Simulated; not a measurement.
Predict the output of the script below (Python API).

Script `bde.py`:
```python
"""X-H bond energies of H8N2Si2 without relaxation."""

import dft as az
from ase import Atoms

BASIS = "cc-pVDZ"
METHOD = "mp2"


def energy_of(molecule, charge=0, unpaired=0):
    calc = molecule.calculation().basis(gaussian=BASIS).correlation(METHOD)
    if charge:
        calc = calc.charge(charge)
    if unpaired:
        calc = calc.spin("collinear", total=unpaired)
    report = calc.run(threads=1).report
    if report["published_state_doubts"]:
        print("  doubts:", report["published_state_doubts"])
    return report["free_energy_ev"]

def without(molecule, index):
    rest = az.Crystal.molecule()
    for i, site in enumerate(molecule.cartesian_sites):
        if i != index:
            rest = rest.atom(site.symbol, site.position_ang)
    return rest


def main() -> None:
    atoms = Atoms(["N", "Si", "N", "Si", "H", "H", "H", "H", "H", "H", "H", "H"], positions=[
        [-1.4452, 1.448, 0.5956],
        [-0.9058, 0.162, -0.2691],
        [0.6251, 0.2283, 0.3242],
        [1.5887, -1.1233, -0.1857],
        [-2.3647, 1.7878, 0.1447],
        [-0.8346, 2.2684, 0.4342],
        [-1.6155, -1.0305, 0.1665],
        [-0.9118, 0.5099, -1.7089],
        [0.595, 0.2335, 1.3918],
        [0.8755, -2.3535, 0.38],
        [2.8661, -1.0294, 0.4053],
        [1.6041, -1.1563, -1.6445],
    ])
    geometry = az.Crystal.molecule_from_ase(atoms)

    whole = energy_of(geometry, 0)
    hydrogen = energy_of(az.Crystal.molecule().atom("H", (0, 0, 0)), 0, 1)
    print(f"E(molecule) = {whole:.5f} eV, E(H) = {hydrogen:.5f} eV")
    for index in [5, 7, 8]:
        radical = energy_of(without(geometry, index), 0, 1)
        print(f"H{index}: homolysis {(radical + hydrogen - whole):.3f} eV")


if __name__ == "__main__":
    main()
```

```console
$ python bde.py
E(molecule) = -18829.86990 eV, E(H) = -13.58606 eV
H5: homolysis 4.854 eV
H7: homolysis 3.817 eV
H8: homolysis 4.878 eV
```

Total energies depend on the basis set; only differences at equal settings carry meaning. The geometry is a force-field or estimated start, not a minimum of this method, and the basis set is short of its limit. All parts are taken at fixed geometry, without zero-point energy. Hardware and time: 14 s on 1 thread of Arm Neoverse V1, with other jobs on the host, peak memory 0.31 GiB.
